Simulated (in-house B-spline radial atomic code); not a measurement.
# Pb⁶²⁺: excited configurations in jj coupling

Aim: the energies of several excited configurations of Pb⁶²⁺ above a reference configuration, each from its own self-consistent run.

The numbers are computed with in-house B-spline radial atomic code version 1 (Dirac-Hartree-Fock, average of configuration, Fermi nucleus, basis-set limit), except any that are marked as measured or tabulated.

### Step 1. Starting point

```
element       : lead (Z = 82)
charge        : +62
electrons     : 20
configuration : 1s2 2s2 2p6 3s2 3p6 3d-2
Hamiltonian   : Dirac-Coulomb
nucleus       : Fermi, rms radius 5.501 fm
```

In configurations, a minus sign after the shell means j = l − 1/2 and a plus sign j = l + 1/2; the count of electrons follows.

Settings, as recorded:

```ini
Z = 82
electrons = 20.0
configuration = 1s2 2s2 2p6 3s2 3p6 3d-2
hamiltonian = dirac
method = hf
spin_polarised = False
nucleus = fermi
rms_radius = 5.5012
mass_number = 208
atomic_mass = 207.976652005
speed_of_light = 137.035999084
```

This reference run was done before. Its total energy is -16859.128649 hartree, and its levels are (the highest eight at most):

| orbital | occupation | energy (eV) | <r> (bohr) |
| --- | --- | --- | --- |
| 1s1/2 | 2 | -93278.7 | 0.01605 |
| 2s1/2 | 2 | -20541.0 | 0.06637 |
| 2p1/2 | 2 | -19921.0 | 0.05451 |
| 2p3/2 | 4 | -17683.8 | 0.06311 |
| 3s1/2 | 2 | -7911.40 | 0.1647 |
| 3p1/2 | 2 | -7662.89 | 0.1547 |
| 3p3/2 | 4 | -7076.39 | 0.1683 |
| 3d3/2 | 2 | -6769.82 | 0.1440 |

### Step 2. Configuration 1s2 2s2 2p6 3s2 3p-2 3p+3 3d+2 5s1

Settings: those of step 1 with these lines changed.

```diff
@@ -2,3 +2,3 @@
 electrons = 20.0
-configuration = 1s2 2s2 2p6 3s2 3p6 3d-2
+configuration = 1s2 2s2 2p6 3s2 3p-2 3p+3 3d+2 5s1
 hamiltonian = dirac
```

Main fields of the result record, rounded:

```text
{
  "status": "converged",
  "scf [iteration, energy, orbital gradient]": [
    [1, -16621.7585139, 16.1],
    [2, -16681.9301749, 0.644],
    [3, -16682.0907396, 0.302],
    [4, -16682.1263218, 0.142],
    [5, -16682.1364151, 0.00898],
    [6, -16682.13645, 1.54e-05],
    [7, -16682.13645, 6.96e-08]
  ],
  "energy [hartree]": {"total": -16682.13645, "kinetic": 19963.7180457, "nuclear": -38319.9453219, "coulomb": 1873.80142775, "exact_exchange": -199.710601633},
  "breit [hartree]": {"gaunt": 23.64043, "retardation": -2.289914, "frequency_dependence": -0.5213759},
  "qed [hartree]": {"self_energy": 20.86845, "uehling": -4.450095, "wichmann_kroll": 0.204788},
  "recoil [hartree]": 0.03033213,
  "total_with_corrections [hartree]": -16644.6538301,
  "orbitals [hartree, bohr; first row names the columns]": [
    ["name", "occ", "eps", "<r>"],
    ["1s1/2", 2.0, -3433.4284, 0.01605],
    ["2s1/2", 2.0, -759.3952, 0.066309],
    ["2p1/2", 2.0, -736.3791, 0.054409],
    ["2p3/2", 4.0, -654.63273, 0.063136],
    ["3s1/2", 2.0, -293.31885, 0.16412],
    ["3p1/2", 2.0, -283.86177, 0.15424],
    ["3p3/2", 3.0, -263.29476, 0.1674],
    ["3d5/2", 2.0, -247.07288, 0.14734],
    ["5s1/2", 1.0, -92.717925, 0.50971]
  ],
  "sum_r [bohr^k]": {"-1": 467.3756, "1": 2.469371, "2": 0.5938016},
  "energy_minus_base [hartree]": 176.992199,
  "energy_minus_base_with_corrections [hartree]": 176.566929
}
```

Wall time 0.29 s (1 thread, shared host).

energy_minus_base is the energy less that of the reference run.

### Step 3. Configuration 1s2 2s2 2p6 3s2 3p-2 3p+3 3d-2 4p-1

Settings: those of step 2 with these lines changed.

```diff
@@ -2,3 +2,3 @@
 electrons = 20.0
-configuration = 1s2 2s2 2p6 3s2 3p-2 3p+3 3d+2 5s1
+configuration = 1s2 2s2 2p6 3s2 3p-2 3p+3 3d-2 4p-1
 hamiltonian = dirac
```

From the record:

```text
{
  "status": "converged",
  "scf [iteration, energy, orbital gradient]": [
    [1, -16686.0346567, 16.1],
    [2, -16746.1009272, 0.645],
    [3, -16746.28116, 0.301],
    [4, -16746.320779, 0.141],
    [5, -16746.331898, 0.00954],
    [6, -16746.3319417, 2.63e-05],
    [7, -16746.3319417, 3.13e-07]
  ],
  "energy [hartree]": {"total": -16746.3319417, "kinetic": 20059.1372229, "nuclear": -38511.5106964, "coulomb": 1907.68041785, "exact_exchange": -201.638886004},
  "breit [hartree]": {"gaunt": 24.01828, "retardation": -2.31315, "frequency_dependence": -0.512948},
  "qed [hartree]": {"self_energy": 20.79673, "uehling": -4.440205, "wichmann_kroll": 0.2043865},
  "recoil [hartree]": 0.03017346,
  "total_with_corrections [hartree]": -16708.5486746,
  "orbitals [hartree, bohr; first row names the columns]": [
    ["name", "occ", "eps", "<r>"],
    ["1s1/2", 2.0, -3430.9997, 0.016051],
    ["2s1/2", 2.0, -757.44548, 0.066338],
    ["2p1/2", 2.0, -734.941, 0.054473],
    ["2p3/2", 4.0, -652.36036, 0.063136],
    ["3s1/2", 2.0, -291.96805, 0.16433],
    ["3p1/2", 2.0, -283.3775, 0.15423],
    ["3p3/2", 3.0, -261.63968, 0.16773],
    ["3d3/2", 2.0, -250.62785, 0.14351],
    ["4p1/2", 1.0, -147.21082, 0.30598]
  ],
  "sum_r [bohr^k]": {"-1": 469.7116, "1": 2.259576, "2": 0.4071757},
  "energy_minus_base [hartree]": 112.796707,
  "energy_minus_base_with_corrections [hartree]": 112.672085
}
```

It took 0.27 s on 1 thread, shared host.

### Step 4. 1s2 2s2 2p6 3s2 3p6 3d+1 7f-1

Settings: those of step 3 with these lines changed.

```diff
@@ -2,3 +2,3 @@
 electrons = 20.0
-configuration = 1s2 2s2 2p6 3s2 3p-2 3p+3 3d-2 4p-1
+configuration = 1s2 2s2 2p6 3s2 3p6 3d+1 7f-1
 hamiltonian = dirac
```

From the record:

```text
{
  "status": "converged",
  "scf [iteration, energy, orbital gradient]": [
    [1, -16588.4759891, 13.9],
    [2, -16646.9217787, 0.465],
    [3, -16647.0330774, 0.222],
    [4, -16647.0582036, 0.106],
    [5, -16647.065523, 0.00496],
    [6, -16647.0655408, 1.71e-05],
    [7, -16647.0655408, 2.9e-07]
  ],
  "energy [hartree]": {"total": -16647.0655408, "kinetic": 19926.8768535, "nuclear": -38219.3557451, "coulomb": 1849.44690201, "exact_exchange": -204.03355108},
  "breit [hartree]": {"gaunt": 23.80073, "retardation": -2.310722, "frequency_dependence": -0.5486669},
  "qed [hartree]": {"self_energy": 20.84973, "uehling": -4.438173, "wichmann_kroll": 0.2042843},
  "recoil [hartree]": 0.03038871,
  "total_with_corrections [hartree]": -16609.4779639,
  "orbitals [hartree, bohr; first row names the columns]": [
    ["name", "occ", "eps", "<r>"],
    ["1s1/2", 2.0, -3434.6372, 0.016052],
    ["2s1/2", 2.0, -761.11652, 0.06631],
    ["2p1/2", 2.0, -738.0786, 0.054421],
    ["2p3/2", 4.0, -656.3764, 0.06306],
    ["3s1/2", 2.0, -294.9661, 0.16397],
    ["3p1/2", 2.0, -285.35201, 0.15407],
    ["3p3/2", 4.0, -264.43926, 0.16731],
    ["3d5/2", 1.0, -248.74787, 0.14713],
    ["7f5/2", 1.0, -41.340739, 1.0461]
  ],
  "sum_r [bohr^k]": {"-1": 466.1487, "1": 3.024381, "2": 1.547134},
  "energy_minus_base [hartree]": 212.063108,
  "energy_minus_base_with_corrections [hartree]": 211.742795
}
```

Run time: 0.32 s. Hardware: 1 thread, shared host.

### Step 5. Run with 1s2 2s2 2p6 3s2 3p6 3d-1 6g-1

Settings: those of step 4 with these lines changed.

```diff
@@ -2,3 +2,3 @@
 electrons = 20.0
-configuration = 1s2 2s2 2p6 3s2 3p6 3d+1 7f-1
+configuration = 1s2 2s2 2p6 3s2 3p6 3d-1 6g-1
 hamiltonian = dirac
```

From the record:

```text
{
  "status": "converged",
  "scf [iteration, energy, orbital gradient]": [
    [1, -16607.1012301, 13.9],
    [2, -16665.8169108, 0.474],
    [3, -16665.9309641, 0.226],
    [4, -16665.9566838, 0.108],
    [5, -16665.9641653, 0.005],
    [6, -16665.9641838, 1.78e-05],
    [7, -16665.9641838, 3.01e-07]
  ],
  "energy [hartree]": {"total": -16665.9641838, "kinetic": 19955.3210548, "nuclear": -38278.3876845, "coulomb": 1861.1388312, "exact_exchange": -204.036385364},
  "breit [hartree]": {"gaunt": 23.90097, "retardation": -2.31124, "frequency_dependence": -0.5455953},
  "qed [hartree]": {"self_energy": 20.83794, "uehling": -4.438038, "wichmann_kroll": 0.2042784},
  "recoil [hartree]": 0.03041607,
  "total_with_corrections [hartree]": -16628.285456,
  "orbitals [hartree, bohr; first row names the columns]": [
    ["name", "occ", "eps", "<r>"],
    ["1s1/2", 2.0, -3433.9146, 0.016052],
    ["2s1/2", 2.0, -760.46321, 0.066315],
    ["2p1/2", 2.0, -737.65518, 0.05445],
    ["2p3/2", 4.0, -655.56315, 0.063051],
    ["3s1/2", 2.0, -294.40758, 0.16399],
    ["3p1/2", 2.0, -285.17037, 0.15402],
    ["3p3/2", 4.0, -263.71831, 0.16738],
    ["3d3/2", 1.0, -252.96752, 0.14308],
    ["6g7/2", 1.0, -55.546502, 0.68993]
  ],
  "sum_r [bohr^k]": {"-1": 466.8686, "1": 2.664385, "2": 0.8448132},
  "energy_minus_base [hartree]": 193.164465,
  "energy_minus_base_with_corrections [hartree]": 192.935303
}
```

Run time: 0.33 s. Hardware: 1 thread, shared host.

### Step 6. Configuration 1s2 2s2 2p6 3s2 3p6 3d+1 4s1

Settings: those of step 5 with these lines changed.

```diff
@@ -2,3 +2,3 @@
 electrons = 20.0
-configuration = 1s2 2s2 2p6 3s2 3p6 3d-1 6g-1
+configuration = 1s2 2s2 2p6 3s2 3p6 3d+1 4s1
 hamiltonian = dirac
```

From the record:

```text
{
  "status": "converged",
  "scf [iteration, energy, orbital gradient]": [
    [1, -16698.9618559, 14.2],
    [2, -16756.628861, 0.479],
    [3, -16756.7592972, 0.226],
    [4, -16756.7884457, 0.107],
    [5, -16756.7968183, 0.00567],
    [6, -16756.7968429, 1.58e-05],
    [7, -16756.7968429, 2.13e-07]
  ],
  "energy [hartree]": {"total": -16756.796843, "kinetic": 20063.323427, "nuclear": -38511.5579011, "coulomb": 1896.62971424, "exact_exchange": -205.192083026},
  "breit [hartree]": {"gaunt": 23.94037, "retardation": -2.330357, "frequency_dependence": -0.5467749},
  "qed [hartree]": {"self_energy": 20.97148, "uehling": -4.463275, "wichmann_kroll": 0.2053921},
  "recoil [hartree]": 0.03058139,
  "total_with_corrections [hartree]": -16718.9894257,
  "orbitals [hartree, bohr; first row names the columns]": [
    ["name", "occ", "eps", "<r>"],
    ["1s1/2", 2.0, -3431.6485, 0.016052],
    ["2s1/2", 2.0, -758.58778, 0.066318],
    ["2p1/2", 2.0, -735.41467, 0.054437],
    ["2p3/2", 4.0, -653.77162, 0.06308],
    ["3s1/2", 2.0, -292.90825, 0.16408],
    ["3p1/2", 2.0, -283.16344, 0.15422],
    ["3p3/2", 4.0, -262.306, 0.16751],
    ["3d5/2", 1.0, -246.52673, 0.14732],
    ["4s1/2", 1.0, -151.0767, 0.31326]
  ],
  "sum_r [bohr^k]": {"-1": 469.7125, "1": 2.293149, "2": 0.4206058},
  "energy_minus_base [hartree]": 102.331806,
  "energy_minus_base_with_corrections [hartree]": 102.231334
}
```

Wall time 0.25 s (1 thread, shared host).

### Step 7. 1s2 2s2 2p6 3s2 3p6 3d-1 3d+1

Settings: those of step 6 with these lines changed.

```diff
@@ -2,3 +2,3 @@
 electrons = 20.0
-configuration = 1s2 2s2 2p6 3s2 3p6 3d+1 4s1
+configuration = 1s2 2s2 2p6 3s2 3p6 3d-1 3d+1
 hamiltonian = dirac
```

From the record:

```text
{
  "status": "converged",
  "scf [iteration, energy, orbital gradient]": [
    [1, -16795.3354467, 13.8],
    [2, -16854.2439584, 0.485],
    [3, -16854.3993046, 0.228],
    [4, -16854.4336957, 0.108],
    [5, -16854.4434501, 0.00597],
    [6, -16854.4434838, 1.99e-05],
    [7, -16854.4434838, 2.39e-07]
  ],
  "energy [hartree]": {"total": -16854.4434838, "kinetic": 20142.2333016, "nuclear": -38741.4041047, "coulomb": 1952.16606753, "exact_exchange": -207.438748235},
  "breit [hartree]": {"gaunt": 24.06504, "retardation": -2.352266, "frequency_dependence": -0.5468859},
  "qed [hartree]": {"self_energy": 20.83439, "uehling": -4.435812, "wichmann_kroll": 0.2041761},
  "recoil [hartree]": 0.03038059,
  "total_with_corrections [hartree]": -16816.6444599,
  "orbitals [hartree, bohr; first row names the columns]": [
    ["name", "occ", "eps", "<r>"],
    ["1s1/2", 2.0, -3428.1948, 0.016052],
    ["2s1/2", 2.0, -755.06413, 0.066362],
    ["2p1/2", 2.0, -732.05394, 0.054483],
    ["2p3/2", 4.0, -650.22194, 0.063122],
    ["3s1/2", 2.0, -290.8031, 0.16464],
    ["3p1/2", 2.0, -281.29532, 0.15474],
    ["3p3/2", 4.0, -260.27915, 0.16818],
    ["3d3/2", 1.0, -248.79463, 0.14398],
    ["3d5/2", 1.0, -244.09458, 0.1481]
  ],
  "sum_r [bohr^k]": {"-1": 472.5151, "1": 2.129839, "2": 0.336148},
  "energy_minus_base [hartree]": 4.68516499,
  "energy_minus_base_with_corrections [hartree]": 4.5762994
}
```

It took 0.27 s on 1 thread, shared host.

### Step 8. Energies above the reference

| net move | configuration | energy above the reference (eV) | with Breit, QED, recoil (eV) | largest <r> (bohr) |
| --- | --- | --- | --- | --- |
| 3d3/2 → 3d5/2 | 1s2 2s2 2p6 3s2 3p6 3d-1 3d+1 | 127.49 | 124.53 | 0.168 |
| 2×3d3/2 → 3d5/2, 4s | 1s2 2s2 2p6 3s2 3p6 3d+1 4s1 | 2784.59 | 2781.86 | 0.313 |
| 3p3/2 → 4p1/2 | 1s2 2s2 2p6 3s2 3p-2 3p+3 3d-2 4p-1 | 3069.35 | 3065.96 | 0.306 |
| 2×3d3/2, 3p3/2 → 2×3d5/2, 5s | 1s2 2s2 2p6 3s2 3p-2 3p+3 3d+2 5s1 | 4816.20 | 4804.63 | 0.510 |
| 3d3/2 → 6g7/2 | 1s2 2s2 2p6 3s2 3p6 3d-1 6g-1 | 5256.27 | 5250.04 | 0.690 |
| 2×3d3/2 → 3d5/2, 7f5/2 | 1s2 2s2 2p6 3s2 3p6 3d+1 7f-1 | 5770.53 | 5761.81 | 1.05 |

What this shows: The lowest of them is 3d3/2 → 3d5/2 at 127.49 eV and the highest 2×3d3/2 → 3d5/2, 7f5/2 at 5770.53 eV. These are averages over configurations, without correlation, not spectroscopic levels.
